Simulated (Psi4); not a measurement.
# GeF2 (SMILES [F][Ge][F]): B2PLYP/def2-TZVPP (density fitting for correlation)

Aim: the energy change on altering one bond length of GeF2 at B2PLYP/def2-TZVPP (density fitting for correlation), from 2 runs. 

The results are computed with Psi4 1.11.

**1. The system as given**

GeF2 has 3 atoms, charge 0, and is taken as a singlet. As SMILES, `[F][Ge][F]`. The coordinates come from a PBE0-D4/def2-TZVP relaxation.

Bond lengths: F1–Ge2 1.745 Å, Ge2–F3 1.745 Å. Angles: F1–Ge2–F3 97.2°.

**2. A single-point energy at B2PLYP/def2-TZVPP (density fitting for correlation)**

Contents of f2ge.inp:

```
memory 1600 MB

molecule {
  F
  Ge 1 1.74478
  F 2 1.744835 1 97.24431
  symmetry c1
}

set {
  basis                def2-TZVPP
  puream               true
  e_convergence        1e-09
  d_convergence        1e-08
  scf_type             pk
  dft_radial_points    99
  dft_spherical_points 590
  num_frozen_docc      11
}

result, w = energy('b2plyp', return_wfn=True)
```

Started as:

```sh
$ psi4 f2ge.inp f2ge.out -n 1
```

f2ge.out:

```text
Psi4 1.11 release

   => Loading Basis Set <=

    Name: DEF2-TZVPP
    Role: ORBITAL
    Keyword: BASIS

         ---------------------------------------------------------
                                   SCF
                              RKS Reference
                        1 Threads,   1525 MiB Core
         ---------------------------------------------------------

  ==> Geometry <==

    Molecular point group: c1
    Full point group: Cs

    Geometry (in Angstrom), charge = 0, multiplicity = 1:

       Center              X                  Y                   Z               Mass
    ------------   -----------------  -----------------  -----------------  -----------------
         F           -0.293826463941     1.485948318505     0.000000000000    18.998403162730
         GE          -0.293826463941    -0.258831681495     0.000000000000    73.921177761000
         F            1.437080351431    -0.478856165861     0.000000000000    18.998403162730

  Running in c1 symmetry.

  Rotational constants: A =      0.50496  B =      0.25883  C =      0.17112 [cm^-1]
  Rotational constants: A =  15138.21081  B =   7759.39619  C =   5129.94110 [MHz]
  Nuclear repulsion =  191.062725833726915

  Charge       = 0
  Multiplicity = 1
  Electrons    = 50
  Nalpha       = 25
  Nbeta        = 25

  ==> Algorithm <==

  SCF Algorithm Type is PK.
  DIIS enabled.
  MOM disabled.
  Fractional occupation disabled.
  Guess Type is SAD.
  Energy threshold   = 1.00e-09
  Density threshold  = 1.00e-08
  Integral threshold = 1.00e-12

  ==> Primary Basis <==

  Basis Set: DEF2-TZVPP
    Blend: DEF2-TZVPP
    Number of shells: 38
    Number of basis functions: 110
    Number of Cartesian functions: 127
    Spherical Harmonics?: true
    Max angular momentum: 3

  ==> DFT Potential <==

   => LibXC <=

    Version 7.1.2

   => Composite Functional: B2PLYP <=

    B2PLYP Double Hybrid Exchange-Correlation Functional

    Deriv               =              1
    GGA                 =           TRUE
    Meta                =          FALSE

    Exchange Hybrid     =           TRUE
    MP2 Hybrid          =           TRUE

   => Exchange Functionals <=

    0.4700     XC_GGA_X_B88

   => Exact (HF) Exchange <=

    0.5300               HF

   => Correlation Functionals <=

    0.7300     XC_GGA_C_LYP

   => MP2 Correlation <=

    0.2700       MP2

   => LibXC Density Thresholds  <==

    XC_GGA_C_LYP:  1.00E-14
    XC_GGA_X_B88:  1.00E-15

   => Molecular Quadrature <=

    Radial Scheme          =       TREUTLER
    Pruning Scheme         =           NONE
    Nuclear Scheme         =       TREUTLER

    Blocking Scheme        =         OCTREE
    BS radius alpha        =              1
    Pruning alpha          =              1
    Radial Points          =             99
    Spherical Points       =            590
    Total Points           =         167328
    Total Blocks           =           1303
    Max Points             =            256
    Max Functions          =            107
    Weights Tolerance      =       1.00E-15

  ==> Integral Setup <==

  Using in-core PK algorithm.
   Calculation information:
      Number of atoms:                   3
      Number of AO shells:              38
      Number of primitives:             78
      Number of atomic orbitals:       127
      Number of basis functions:       110

      Integral cutoff                 1.00e-12
      Number of threads:                 1

  Performing in-core PK
  Using 37277130 doubles for integral storage.
  We computed 240997 shell quartets total.
  Whereas there are 274911 unique shell quartets.

  ==> DiskJK: Disk-Based J/K Matrices <==

    J tasked:                  Yes
    K tasked:                  Yes
    wK tasked:                  No
    Memory [MiB]:             1117
    Schwarz Cutoff:          1E-12

  Cached 6.7% of DFT collocation blocks in 0.027 [GiB].

  Minimum eigenvalue in the overlap matrix is 7.8201475293E-03.
  Reciprocal condition number of the overlap matrix is 1.9068915075E-03.
    Using symmetric orthogonalization.

  ==> Pre-Iterations <==

  SCF Guess: Superposition of Atomic Densities via on-the-fly atomic UHF (no occupation information).

   -------------------------
    Irrep   Nso     Nmo
   -------------------------
     A        110     110
   -------------------------
    Total     110     110
   -------------------------

  ==> Iterations <==

                        Total Energy        Delta E     RMS |[F,P]|

   @RKS iter SAD: -2271.99673366282468   -2.27200e+03   0.00000e+00
   @RKS iter   1: -2275.05082609048759   -3.05409e+00   2.51349e-02 DIIS/ADIIS
   @RKS iter   2: -2274.84228578781540    2.08540e-01   3.03791e-02 DIIS/ADIIS
   @RKS iter   3: -2276.15731153174056   -1.31503e+00   7.04335e-04 DIIS/ADIIS
   @RKS iter   4: -2276.15729757923509    1.39525e-05   7.30510e-04 DIIS/ADIIS
   @RKS iter   5: -2276.15905343691657   -1.75586e-03   6.39516e-05 DIIS
   @RKS iter   6: -2276.15906942836955   -1.59915e-05   8.81992e-06 DIIS
   @RKS iter   7: -2276.15906979352076   -3.65151e-07   1.26337e-06 DIIS
   @RKS iter   8: -2276.15906980653017   -1.30094e-08   2.95137e-07 DIIS
   @RKS iter   9: -2276.15906980726186   -7.31688e-10   5.56444e-08 DIIS
   @RKS iter  10: -2276.15906980729142   -2.95586e-11   2.11969e-08 DIIS
   @RKS iter  11: -2276.15906980729233   -9.09495e-13   9.76442e-09 DIIS
  Energy and wave function converged.

  ==> Post-Iterations <==

   Electrons on quadrature grid:
      Ntotal   =   50.0000007726 ; deviation = 7.726e-07

    Orbital Energies [Eh]
    ---------------------

    Doubly Occupied:

       1A   -401.521771     2A    -50.819324     3A    -45.160469
       4A    -45.158564     5A    -45.157766     6A    -25.333663
       7A    -25.333647     8A     -6.679123     9A     -4.771589
      10A     -4.766360    11A     -4.763217    12A     -1.458800
      13A     -1.455489    14A     -1.447333    15A     -1.444041
      16A     -1.439346    17A     -1.325126    18A     -1.297117
      19A     -0.639693    20A     -0.545018    21A     -0.524346
      22A     -0.519264    23A     -0.495561    24A     -0.485057
      25A     -0.369948

    Virtual:

      26A     -0.054862    27A      0.041114    28A      0.073127
      29A      0.259663    30A      0.271506    31A      0.274579
      32A      0.276902    33A      0.301855    34A      0.335120
      35A      0.345229    36A      0.405679    37A      0.437543
      38A      0.636280    39A      0.650653    40A      0.712837
      41A      0.739045    42A      0.740713    43A      0.770068
      44A      0.921882    45A      0.929710    46A      0.935461
      47A      0.980762    48A      1.050114    49A      1.055708
      50A      1.060276    51A      1.104319    52A      1.144164
      53A      1.163503    54A      1.167754    55A      1.192128
      56A      1.422934    57A      1.432107    58A      2.091245
      59A      2.122227    60A      2.142833    61A      2.197179
      62A      2.400054    63A      2.418275    64A      2.447619
      65A      2.492155    66A      2.569385    67A      2.588513
      68A      2.727535    69A      2.749827    70A      2.787301
      71A      2.831537    72A      2.913831    73A      3.446692
      74A      3.447131    75A      3.463134    76A      3.528310
      77A      3.627247    78A      3.667150    79A      3.885647
      80A      4.084238    81A      4.151925    82A      4.165541
      83A      5.059939    84A      5.691986    85A      7.074921
      86A      7.076768    87A      7.091158    88A      7.092455
      89A      7.093082    90A      7.094468    91A      7.097155
      92A      7.108851    93A      7.122064    94A      7.132665
      95A      7.133851    96A      7.145326    97A      7.179601
      98A      7.184239    99A      8.510965   100A      8.533071
     101A      8.537501   102A      8.555027   103A      8.707641
     104A      8.736616   105A      8.766102   106A      8.871301
     107A      9.071831   108A      9.132762   109A     57.499883
     110A     57.607765

    Final Occupation by Irrep:
              A
    DOCC [    25 ]
    NA   [    25 ]
    NB   [    25 ]

  @RKS Final Energy: -2276.15906980729233

   => Energetics <=

    Nuclear Repulsion Energy =            191.0627258337269154
    One-Electron Energy =               -3554.8863067227894135
    Two-Electron Energy =                1135.3168623230794765
    DFT Exchange-Correlation Energy =     -47.6523512413093613
    Empirical Dispersion Energy =           0.0000000000000000
    VV10 Nonlocal Energy =                  0.0000000000000000
    Total Energy =                      -2276.1590698072923260

Computation Completed

Properties will be evaluated at   0.000000,   0.000000,   0.000000 [a0]

Properties computed using the SCF density matrix

 Multipole Moments:

 ------------------------------------------------------------------------------------
     Multipole            Electronic (a.u.)      Nuclear  (a.u.)        Total (a.u.)
 ------------------------------------------------------------------------------------

 L = 1.  Multiply by 2.5417464519 to convert [e a0] to [Debye]
 Dipole X            :         -2.4671114            1.6758812           -0.7912302
 Dipole Y            :         -2.1731583            1.4762835           -0.6968749
 Dipole Z            :         -0.0000000            0.0000000           -0.0000000
 Magnitude           :                                                    1.0543623

 ------------------------------------------------------------------------------------

	total time  =          6 seconds =       0.10 minutes

   => Loading Basis Set <=

    Name: (DEF2-TZVPP AUX)
    Role: RIFIT
    Keyword: DF_BASIS_MP2

	 --------------------------------------------------------
	                          DF-MP2
	      2nd-Order Density-Fitted Moller-Plesset Theory
	              RMP2 Wavefunction,   1 Threads

	 --------------------------------------------------------

   => Auxiliary Basis Set <=

  Basis Set: (DEF2-TZVPP AUX)
    Blend: DEF2-TZVPP-RI
    Number of shells: 81
    Number of basis functions: 311
    Number of Cartesian functions: 406
    Spherical Harmonics?: true
    Max angular momentum: 5

	 --------------------------------------------------------
	                 NBF =   110, NAUX =   311
	 --------------------------------------------------------
	   CLASS    FOCC     OCC    AOCC    AVIR     VIR    FVIR
	   PAIRS      11      25      14      85      85       0
	 --------------------------------------------------------

	-----------------------------------------------------------
	 ==================> DF-MP2 Energies <====================
	-----------------------------------------------------------
	 Reference Energy          =   -2276.1590698072923260 [Eh]
	 Singles Energy            =      -0.0000000000000000 [Eh]
	 Same-Spin Energy          =      -0.2472878008018549 [Eh]
	 Opposite-Spin Energy      =      -0.6286972204132774 [Eh]
	 Correlation Energy        =      -0.8759850212151323 [Eh]
	 Total Energy              =   -2277.0350548285073273 [Eh]
	-----------------------------------------------------------
	 ================> DF-SCS-MP2 Energies <==================
	-----------------------------------------------------------
	 SCS Same-Spin Scale       =       0.3333333333333333 [-]
	 SCS Opposite-Spin Scale   =       1.2000000000000000 [-]
	 SCS Same-Spin Energy      =      -0.0824292669339516 [Eh]
	 SCS Opposite-Spin Energy  =      -0.7544366644959328 [Eh]
	 SCS Correlation Energy    =      -0.8368659314298845 [Eh]
	 SCS Total Energy          =   -2276.9959357387224372 [Eh]
	-----------------------------------------------------------

    B2PLYP Energy Summary
    ---------------------
    DFT Reference Energy                  = -2276.1590698072923260
    Scaled MP2 Correlation                =    -0.2365159557280858
    @Final double-hybrid DFT total energy = -2276.3955857630203354

	total time  =          1 seconds =       0.02 minutes

    Psi4 run time: 0:00:06.26
```

It took 7.2 s on 1 thread of Intel Xeon 6975P-C (Granite Rapids), shared host; peak memory 0.55 GiB.

[end of part 1 of 2]
